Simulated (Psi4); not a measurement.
**BHSClF (SMILES FB(S)Cl) at HF/6-31G**

Aim: the electrostatic solvation energy at fixed shape (C-PCM, water) of BHSClF at HF/6-31G, from 2 runs. 

The results are computed with Psi4 1.11.

4 further runs of the same task are left out: 3 that didn't finish, 1 set aside as unsound or not needed.

### Step 1. Starting point

The species is BHSClF (5 atoms), meant as a singlet with charge 0. As SMILES, `FB(S)Cl`. Geometry: relaxed at PBE0-D4/def2-TZVP. This is one conformer, not always the lowest.

Bond lengths: F1–B2 1.319 Å, B2–S3 1.794 Å, B2–Cl4 1.749 Å, S3–H5 1.344 Å. Angles: F1–B2–S3 121.9°, F1–B2–Cl4 118.8°, S3–B2–Cl4 119.3°, B2–S3–H5 95.1°.

### Step 2. Energy and one-electron properties at HF/6-31G

input.inp

```
memory 1.6 GB

molecule m {
  F
  B 1 r2
  S 2 r3 1 a3
  Cl 2 r4 1 a4 3 d4
  H 3 r5 2 a5 1 d5

  r2 = 1.318573
  r3 = 1.793514
  a3 = 121.89591
  r4 = 1.749151
  a4 = 118.82143
  d4 = 179.9935
  r5 = 1.34427
  a5 = 95.05193
  d5 = -0.03236
  symmetry c1
}

set basis 6-31G
set reference rhf
set scf_type direct

e_tot, wfn = energy('scf', return_wfn=True)
oeprop(wfn, 'NO_OCCUPATIONS', 'WIBERG_LOWDIN_INDICES')
print_variables()
```

Launch:

```sh
$ psi4 -i input.inp -o input.out -n 1
```

input.out:

```text
[...]
  Running in c1 symmetry.
[...]
  Nuclear repulsion =  184.437090667838305
[...]
  Multiplicity = 1
[...]
  Nalpha       = 24
  Nbeta        = 24
[...]
    Number of basis functions: 46
[...]
   @DF-RHF iter   1:  -981.64832923702465   -2.81110e-01   7.45717e-03 DIIS/ADIIS
[...]
   @RHF iter  11:  -981.72060749264961   -3.47802e-09   4.86934e-07 DIIS
[...]
    Orbital Energies [Eh]
    ---------------------
    Doubly Occupied:
       1A   -104.837701     2A    -91.975904     3A    -26.348078
       4A    -10.582547     5A     -9.001105     6A     -8.050789
       7A     -8.047086     8A     -8.046724     9A     -7.790626
      10A     -6.682713    11A     -6.680538    12A     -6.678062
      13A     -1.669419    14A     -1.154340    15A     -1.042218
      16A     -0.806393    17A     -0.733227    18A     -0.719017
      19A     -0.668488    20A     -0.558260    21A     -0.509868
      22A     -0.503454    23A     -0.483112    24A     -0.425532
[...]
  @RHF Final Energy:  -981.72060749264961
   => Energetics <=
    Nuclear Repulsion Energy =            184.4370906678383051
    One-Electron Energy =               -1724.3249442839655785
    Two-Electron Energy =                 558.1672461234777529
    Total Energy =                       -981.7206074926496058
[...]
 Multipole Moments:
 ------------------------------------------------------------------------------------
     Multipole            Electronic (a.u.)      Nuclear  (a.u.)        Total (a.u.)
 ------------------------------------------------------------------------------------
 L = 1.  Multiply by 2.5417464519 to convert [e a0] to [Debye]
 Dipole X            :          0.0003934           -0.0007678           -0.0003744
 Dipole Y            :          2.9385934           -3.5798237           -0.6412303
 Dipole Z            :         -1.2942436            1.0313046           -0.2629390
 Magnitude           :                                                    0.6930465
[...]
```

Run time: 3.3 s. Hardware: 1 thread of Intel Xeon Platinum 8259CL at 2.50GHz (Skylake/Cascade Lake), shared host; peak memory 0.19 GiB.

### Step 3. The charge distribution at HF/6-31G (C-PCM water)

bclfhs.dat

```
memory 1600 mb

molecule m {
  F     -0.530000    -1.166500     0.714900
  B     -0.425100    -0.151000    -0.119600
  S      1.059600     0.851000    -0.211000
  Cl    -1.776300     0.224400    -1.165000
  H      1.721700     0.168500     0.739200
  symmetry c1
}

set basis 6-31G
set scf_type direct
set pcm true

pcm = {
  Units = Angstrom
  Medium {
    SolverType = CPCM
    Solvent = Water
  }
  Cavity {
    Type = GePol
    RadiiSet = UFF
    Scaling = False
    Area = 0.5
    Mode = Implicit
  }
}

energy_value, wavefunction = energy('scf', return_wfn=True)
oeprop(wavefunction, 'NO_OCCUPATIONS', 'WIBERG_LOWDIN_INDICES', title='SCF')
```

Launch:

```sh
$ psi4 -n 1 bclfhs.dat bclfhs.out
```

bclfhs.out:

```text
[...]
  Running in c1 symmetry.
[...]
  Nuclear repulsion =  184.437112351664581
[...]
  Multiplicity = 1
[...]
  Nalpha       = 24
  Nbeta        = 24
[...]
    Number of basis functions: 46
[...]
   @DF-RHF iter   1:  -981.66533833087044   -2.97821e-01   7.13682e-03 ADIIS/DIIS
[...]
   @RHF iter  11:  -981.72935194786521   -2.90436e-09   4.88993e-07 DIIS
[...]
    Orbital Energies [Eh]
    ---------------------
    Doubly Occupied:
       1A   -104.832574     2A    -91.959259     3A    -26.340718
       4A    -10.577640     5A     -8.984735     6A     -8.046008
       7A     -8.042237     8A     -8.041957     9A     -7.782423
      10A     -6.666434    11A     -6.664474    12A     -6.661937
      13A     -1.661760    14A     -1.148485    15A     -1.025442
      16A     -0.801211    17A     -0.726147    18A     -0.711528
      19A     -0.656407    20A     -0.548815    21A     -0.504604
      22A     -0.493889    23A     -0.477875    24A     -0.412615
[...]
  @RHF Final Energy:  -981.72935194786521
   => Energetics <=
    Nuclear Repulsion Energy =            184.4371123516645810
    One-Electron Energy =               -1724.3106162972148923
    Two-Electron Energy =                 558.1539121249713844
    PCM Polarization Energy =              -0.0097601272863440
    Total Energy =                       -981.7293519478652115
[...]
 Multipole Moments:
 ------------------------------------------------------------------------------------
     Multipole            Electronic (a.u.)      Nuclear  (a.u.)        Total (a.u.)
 ------------------------------------------------------------------------------------
 L = 1.  Multiply by 2.5417464519 to convert [e a0] to [Debye]
 Dipole X            :         -2.6925300            3.3949842            0.7024542
 Dipole Y            :         -1.6067624            1.4345763           -0.1721861
 Dipole Z            :         -0.0190682            0.5429553            0.5238871
 Magnitude           :                                                    0.8930552
[...]
```

Run time: 6 s. Hardware: 1 thread of Intel Xeon Platinum 8259CL at 2.50GHz (Skylake/Cascade Lake), shared host; peak memory 0.2 GiB.

### Step 4. Outcome

At HF/6-31G:

| quantity | value |
| --- | --- |
| gas phase: total energy | -981.72061 Eh |
| gas phase: dipole moment | 1.76 D |
| gas phase: HOMO energy | -11.58 eV |
| gas phase: LUMO energy | 2.96 eV |
| gas phase: HOMO–LUMO gap | 14.54 eV |
| C-PCM, water: total energy | -981.72935 Eh |
| C-PCM, water: dipole moment | 2.27 D |
| C-PCM, water: HOMO energy | -11.23 eV |
| C-PCM, water: LUMO energy | 3.38 eV |
| C-PCM, water: HOMO–LUMO gap | 14.61 eV |
| C-PCM, water: solvent term in the energy | -25.6 kJ/mol |
| energy change from gas to solvent at fixed shape | -0.238 eV |

What this shows: The solvent model (C-PCM, water) lowers the energy by 0.24 eV (−5.5 kcal/mol) at the same shape. It holds the electrostatic part alone, without cavity or dispersion terms.
